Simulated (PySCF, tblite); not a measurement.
# C₅H₉BF₂S: geometry, infrared bands and NMR shifts

Wanted: the infrared bands and NMR shifts of C₅H₉BF₂S (`CC[C@H](B(F)F)C(C)=S`), by calculation.

Programs: tblite 0.8.0 and PySCF 2.14.0, with density-fitted response routines of our own. Each step states its level of theory. These are calculated values for one molecule in the gas phase, unless marked as measured. Atoms are numbered from 0 throughout.

### 1 Starting geometry

18 atoms, charge 0, multiplicity 1; geometry from: force field or distance geometry start.

Bonds of the start (Å): C0–C1 1.51, C1–C2 1.52, C2–B3 1.59, B3–F4 1.42, B3–F5 1.47, C2–C6 1.46, C6–C7 1.49, C6–S8 1.46, C0–H9 1.11, C0–H10 1.10, C0–H11 1.12, C1–H12 1.10, C1–H13 1.09, C2–H14 1.13, C7–H15 1.12, C7–H16 1.12, C7–H17 1.10.

### 2 Relaxing the molecule with GFN2-xTB

Job settings and geometry (Å):

```
{"job": {"kind": "relax", "xc": "GFN2-xTB", "basis": "xTB"}, "charge": 0, "multiplicity": 1}
C     -2.313700     0.264700    -0.065000
C     -1.014300    -0.314000    -0.558500
C      0.009000    -0.206500     0.565300
B      0.187900     1.330700     0.927700
F      0.051100     2.406900     0.004900
F      0.598700     1.567300     2.314200
C      1.296500    -0.848800     0.303300
C      2.214800    -0.499200    -0.814500
S      1.725800    -1.908300     1.212300
H     -3.142200     0.113500    -0.789500
H     -2.206600     1.335600     0.173200
H     -2.571200    -0.288500     0.875700
H     -0.667800     0.362900    -1.351600
H     -1.118500    -1.313300    -0.979800
H     -0.477400    -0.725900     1.439700
H      3.249600    -0.500000    -0.398300
H      2.142300    -1.261900    -1.626500
H      2.027200     0.491100    -1.244200
```

The run is started by

```bash
OMP_NUM_THREADS=1 python probes_run.py task.json out
```

The driver reads the jobs from task.json and runs them one after another.

The log of the run:

```text
step      E/eV     max force
  0    -796.01947   11.605
  1    -796.98631    5.464
  2    -797.41208    3.039
  3    -797.60145    1.229
  4    -797.64818    0.690
  5    -797.70816    0.576
  6    -797.71855    0.468
  7    -797.73376    0.256
  8    -797.74419    0.334
  9    -797.75428    0.264
 10    -797.75951    0.150
 11    -797.76340    0.137
 12    -797.76690    0.149
 13    -797.77091    0.179
 14    -797.77529    0.188
 15    -797.77989    0.183
 16    -797.78496    0.204
 17    -797.79099    0.231
 18    -797.79759    0.200
 19    -797.80404    0.208
 20    -797.81007    0.195
 21    -797.81555    0.167
 22    -797.82027    0.166
 23    -797.82363    0.146
 24    -797.82563    0.106
 25    -797.82700    0.075
 26    -797.82820    0.088
 27    -797.82910    0.073
 28    -797.82962    0.044
 29    -797.82994    0.045
 30    -797.83022    0.043
 31    -797.83050    0.046
 32    -797.83072    0.038
 33    -797.83091    0.046
 34    -797.83114    0.050
 35    -797.83147    0.046
 36    -797.83193    0.056
 37    -797.83246    0.062
 38    -797.83305    0.064
 39    -797.83375    0.082
 40    -797.83470    0.095
 41    -797.83605    0.099
 42    -797.83802    0.121
 43    -797.84077    0.129
 44    -797.84391    0.126
 45    -797.84651    0.118
 46    -797.84708    0.209
 47    -797.84905    0.122
 48    -797.85044    0.077
 49    -797.85169    0.062
 50    -797.85384    0.064
 51    -797.85468    0.062
 52    -797.85556    0.073
 53    -797.85642    0.074
 54    -797.85758    0.068
 55    -797.85845    0.058
 56    -797.85905    0.056
 57    -797.85948    0.046
 58    -797.85992    0.049
 59    -797.86031    0.047
 60    -797.86063    0.050
 61    -797.86091    0.046
 62    -797.86119    0.040
 63    -797.86145    0.042
 64    -797.86161    0.044
 65    -797.86176    0.023
 66    -797.86185    0.020
 67    -797.86193    0.020
 68    -797.86200    0.023
 69    -797.86212    0.030
 70    -797.86225    0.033
 71    -797.86239    0.030
 72    -797.86254    0.032
 73    -797.86271    0.031
 74    -797.86291    0.032
 75    -797.86312    0.035
 76    -797.86328    0.027
 77    -797.86338    0.017
 78    -797.86346    0.023
 79    -797.86353    0.023
 80    -797.86358    0.015
 81    -797.86362    0.016
 82    -797.86365    0.014
 83    -797.86367    0.017
 84    -797.86370    0.015
 85    -797.86372    0.011
 86    -797.86375    0.012
 87    -797.86379    0.016
 88    -797.86384    0.021
 89    -797.86389    0.018
 90    -797.86394    0.018
 91    -797.86398    0.018
 92    -797.86403    0.017
 93    -797.86408    0.017
 94    -797.86413    0.014
 95    -797.86415    0.014
 96    -797.86417    0.012
 97    -797.86419    0.010
```

The steps of the relaxation: (not every step is listed)

```csv
step,energy from step 0 (eV),largest force (eV/Å)
0,0.0000,11.6046
1,-0.9668,5.4639
2,-1.3926,3.0388
3,-1.5820,1.2288
4,-1.6287,0.6901
5,-1.6887,0.5760
6,-1.6991,0.4677
7,-1.7143,0.2561
8,-1.7247,0.3340
16,-1.7655,0.2044
24,-1.8062,0.1065
32,-1.8113,0.0384
40,-1.8152,0.0951
48,-1.8310,0.0767
56,-1.8396,0.0556
64,-1.8421,0.0442
72,-1.8431,0.0324
80,-1.8441,0.0149
88,-1.8444,0.0209
92,-1.8446,0.0171
93,-1.8446,0.0172
94,-1.8447,0.0136
95,-1.8447,0.0142
96,-1.8447,0.0122
97,-1.8447,0.0098
```

Close pairs (by a distance rule), those that changed most:

| bond | before (Å) | after (Å) | change (Å) |
| --- | --- | --- | --- |
| C6–S8 | 1.461 | 1.625 | +0.165 |
| B3–F5 | 1.465 | 1.312 | -0.154 |
| B3–F4 | 1.424 | 1.317 | -0.107 |
| C2–C6 | 1.462 | 1.506 | +0.043 |
| C0–H11 | 1.121 | 1.087 | -0.034 |
| C2–H14 | 1.127 | 1.095 | -0.033 |
| C7–H15 | 1.115 | 1.087 | -0.028 |
| C7–H16 | 1.116 | 1.091 | -0.026 |

The next job starts from the end point, and lists it.

### 3 Harmonic vibrations with GFN2-xTB

Job settings and geometry (Å):

```
{"job": {"kind": "ir", "xc": "GFN2-xTB", "basis": "xTB"}, "charge": 0, "multiplicity": 1}
C     -2.321085     0.216158    -0.168162
C     -0.930032    -0.284224    -0.537864
C      0.027579    -0.189943     0.668898
B      0.277379     1.324193     1.113538
F      0.666953     2.252213     0.263593
F      0.146205     1.743008     2.349553
C      1.377238    -0.797412     0.391281
C      2.032023    -0.498869    -0.911014
S      2.097879    -1.739507     1.502454
H     -2.995472     0.114456    -1.014961
H     -2.285885     1.264739     0.121611
H     -2.725454    -0.354873     0.664196
H     -0.543238     0.308900    -1.366911
H     -0.991017    -1.327367    -0.855712
H     -0.413637    -0.734896     1.509605
H      3.071932    -0.815165    -0.889552
H      1.525311    -1.039264    -1.711783
H      1.974560     0.564172    -1.140428
```

The log of the run:

```text
mode    cm-1     km/mol
  1      31.4      0.10
  2      41.4      2.73
  3      75.9      0.05
  4     113.9      0.68
  5     144.7      1.79
  6     162.2      1.83
  7     173.5      0.56
  8     240.7      0.34
  9     289.4      2.01
 10     305.3      1.05
 11     380.5     14.63
 12     398.5     15.86
 13     464.5      2.93
 14     520.8     16.48
 15     555.4     44.92
 16     721.3      5.77
 17     807.1     15.84
 18     851.9      6.01
 19     939.3      2.15
 20     982.6     10.08
 21     986.1     19.62
 22    1055.6      8.50
 23    1095.3      0.43
 24    1107.8     14.50
 25    1166.3      5.88
 26    1193.0    294.38
 27    1228.0    109.74
 28    1240.8    140.55
 29    1268.9    185.62
 30    1306.2    158.95
 31    1315.8    149.68
 32    1339.6     65.40
 33    1382.3     21.96
 34    1416.5      3.11
 35    1452.9      7.13
 36    1458.8      4.78
 37    1488.9      0.63
 38    1496.5      5.62
 39    1499.7      2.56
 40    2954.5     13.34
 41    2974.7     22.12
 42    2989.4      3.32
 43    3000.3     17.64
 44    3019.0      2.32
 45    3028.4     39.13
 46    3040.7     36.50
 47    3043.8     20.67
 48    3050.2     11.20
```

Which atoms move in the most intense modes:

```csv
cm⁻¹,km/mol,atoms
555,44.9,"B3 64 %, C6 12 %"
1193,294.4,"C6 45 %, B3 11 %, H15 11 %, C2 11 %"
1228,109.7,"H14 28 %, B3 24 %, C6 10 %"
1241,140.6,"B3 23 %, H12 13 %, H13 12 %, C6 10 %"
1269,185.6,"H12 19 %, H13 19 %, B3 16 %, C6 13 %"
1306,158.9,"B3 38 %, H14 22 %, C6 13 %"
1316,149.7,"H13 28 %, B3 21 %"
1340,65.4,"H14 28 %, H12 25 %, C1 14 %"
```

### 4 Shielding tensors: PBE0/pcSseg-1

The job, as its differences from that of step 3:

```diff
@@ -1,2 +1,2 @@
-{"job": {"kind": "ir", "xc": "GFN2-xTB", "basis": "xTB"}, "charge": 0, "multiplicity": 1}
+{"job": {"kind": "nmr", "xc": "PBE0", "basis": "pcSseg-1"}, "charge": 0, "multiplicity": 1}
 C     -2.321085     0.216158    -0.168162
```

With the program's defaults for keys left out, this is: GIAO PBE0/pcSseg-1 NMR shielding, non-relativistic, gas phase.

The log of the run:

```text
coarse grid: 15896 points
cycle   1  E = -817.9652246728  dE =  1.014e+00  |g| = 7.129e-01  |ddm| = 3.815e+00
cycle   2  E = -817.8544625773  dE =  1.108e-01  |g| = 1.071e+00  |ddm| = 1.283e+00
cycle   3  E = -818.0579542362  dE = -2.035e-01  |g| = 1.898e-01  |ddm| = 9.362e-01
cycle   4  E = -818.0667900994  dE = -8.836e-03  |g| = 5.976e-02  |ddm| = 2.702e-01
cycle   5  E = -818.0677031202  dE = -9.130e-04  |g| = 1.847e-02  |ddm| = 8.984e-02
cycle   6  E = -818.0677754824  dE = -7.236e-05  |g| = 2.391e-03  |ddm| = 1.689e-02
cycle   7  E = -818.0677764907  dE = -1.008e-06  |g| = 1.102e-03  |ddm| = 3.410e-03
final grid: 150552 points
cycle   8  E = -818.1347059695  dE = -8.589e-05  |g| = 1.166e-02  |ddm| = 4.053e-02
cycle   9  E = -818.1346351300  dE =  7.084e-05  |g| = 1.959e-02  |ddm| = 3.250e-02
cycle  10  E = -818.1347380565  dE = -1.029e-04  |g| = 3.607e-03  |ddm| = 2.510e-02
cycle  11  E = -818.1347413709  dE = -3.314e-06  |g| = 3.437e-04  |ddm| = 3.827e-03
cycle  12  E = -818.1347413977  dE = -2.681e-08  |g| = 1.125e-04  |ddm| = 5.616e-04
cycle  13  E = -818.1347414008  dE = -3.060e-09  |g| = 3.529e-05  |ddm| = 1.516e-04
cycle  14  E = -818.1347414011  dE = -2.965e-10  |g| = 6.088e-06  |ddm| = 3.815e-05
converged SCF energy = -818.1347414011

GIAO shielding tensors (ppm)
atom      isotropic    diamagn.    paramagn.     s11        s22        s33       span
  0 C      169.956     246.932     -76.975    158.721    164.570    186.578     27.857
  1 C      157.487     249.211     -91.723    146.071    157.322    169.069     22.999
  2 C      118.937     255.369    -136.432     84.174    110.987    161.651     77.478
  3 B       75.180     195.521    -120.340     58.050     80.972     86.519     28.469
  4 F      253.474     470.629    -217.154     80.670    296.112    383.641    302.971
  5 F      231.129     466.867    -235.738     54.648    286.759    351.980    297.332
  6 C      -85.886     258.756    -344.642   -256.026   -142.865    141.234    397.260
  7 C      145.823     248.867    -103.044    123.094    134.601    179.774     56.679
  8 S     -527.322    1056.892   -1584.214  -1697.895   -388.513    504.443   2202.338
  9 H       30.329      28.264       2.065     25.559     27.400     38.028     12.470
 10 H       30.955      30.000       0.954     26.738     30.271     35.855      9.116
 11 H       30.671      29.781       0.890     26.360     28.843     36.810     10.450
 12 H       29.415      33.300      -3.886     25.811     28.720     33.713      7.902
 13 H       30.121      32.425      -2.304     25.737     29.480     35.146      9.410
 14 H       27.895      34.552      -6.657     25.101     27.686     30.899      5.798
 15 H       28.500      29.233      -0.732     24.767     28.363     32.371      7.605
 16 H       28.918      29.768      -0.850     25.003     29.273     32.478      7.475
 17 H       28.454      30.430      -1.976     24.409     30.058     30.894      6.485
```

Run time: 81 s. Hardware: 1 thread of Arm Neoverse N1, shared host; peak memory 0.93 GiB.

The references, computed at this level on geometries of the same kind, shield at (ppm): 1H TMS 31.72, 13C TMS 186.9, 19F CFCl3 170.9, 11B BF3·OEt2 100.1, 33S CS2 504. Their shielding less the atom's gives the shift. The references are single molecules in the gas phase, so shifts against H2O, NH3, PH3, H3PO4 or CFCl3 are not on the usual liquid scales and can be off by tens of ppm. Atoms listed in one row are averaged.

```
        atoms                        environment  σ (ppm)  δ (ppm)  δ scaled to CDCl3
           C6                thiocarbonyl carbon    -85.9    272.8              259.9
           C2                 sp3 CH bonded to B    118.9     68.0               64.4
           C7                      methyl carbon    145.8     41.1               38.2
           C1                            sp3 CH2    157.5     29.4               26.8
           C0                      methyl carbon    170.0     17.0               14.6
          H14  hydrogen on an sp3 CH bonded to B    27.90     3.82               3.71
H15, H16, H17        hydrogen on a methyl carbon    28.62     3.09               3.02
          H12             hydrogen on an sp3 CH2    29.41     2.30               2.28
          H13             hydrogen on an sp3 CH2    30.12     1.60               1.61
 H9, H10, H11        hydrogen on a methyl carbon    30.65     1.07               1.11
           B3             boron bonded to C, 2 F     75.2     24.9                  –
       F4, F5               fluorine bonded to B    242.3    -71.4                  –
           S8                      thione sulfur     -527     1031                  –
```

The scaled column applies a straight-line fit of computed shieldings to shifts measured in CDCl3, with any fitted terms for Cl, Br or S neighbours, and one for carbons that bear F (root-mean-square error 0.16 ppm for H, 1.9 ppm for C).

Charges from the same density, by scheme (e):

```
 atoms  Mulliken    IAO  Hirshfeld  ESP fit
    C0     -0.26  -0.42      -0.11    -0.54
    C1     -0.25  -0.24      -0.06     0.36
    C2     -0.36  -0.30      -0.11    -0.17
    B3      0.82   0.74       0.32     0.70
F4, F5     -0.28  -0.30      -0.13    -0.29
    C6     -0.40  -0.01       0.06     0.10
    C7     -0.16  -0.44      -0.12    -0.20
    S8     -0.04  -0.09      -0.12    -0.22
```

Mayer bond orders: C0–C1 1.07, C1–C2 1.00, C2–B3 0.88, B3–F4 1.10, B3–F5 1.16, C2–C6 0.98, C6–C7 1.00, C6–S8 1.93.

### 5 What came out

```
                                                                 quantity                              value
                                strongest single infrared mode (GFN2-xTB)              1193 cm⁻¹, 294 km/mol
                                             zero-point energy (GFN2-xTB)                      85.5 kcal/mol
                                   13C shifts against TMS (PBE0/pcSseg-1)  272.8, 68.0, 41.1, 29.4, 17.0 ppm
   1H shifts against TMS (PBE0/pcSseg-1, means over atoms taken as alike)   3.82, 3.09, 2.30, 1.60, 1.07 ppm
                              11B shifts against BF3·OEt2 (PBE0/pcSseg-1)                           24.9 ppm
19F shifts against CFCl3 (PBE0/pcSseg-1, means over atoms taken as alike)                          -71.4 ppm
                                   33S shifts against CS2 (PBE0/pcSseg-1)                           1031 ppm
```

**Reading.** Relaxing lowered the energy by 1.845 eV in 97 steps; the close pair that moved most is C6–S8, from 1.461 to 1.625 Å. No mode is imaginary among the 48: a minimum at this level. The strongest single mode, at 1193 cm⁻¹, has its largest shares on C6, B3, H15 and C2 (the list is cut at 4 atoms). Unscaled tight-binding wavenumbers are off by several per cent, some by more. Its intensities can rank the bands wrongly. C6 (thiocarbonyl carbon) lies farthest downfield among carbon, at 272.8 ppm; the small n→π* gap of C=S deshields it strongly. At PBE0/pcSseg-1: Shielding is most anisotropic at S8 (span 2202 ppm, paramagnetic term -1584 ppm).
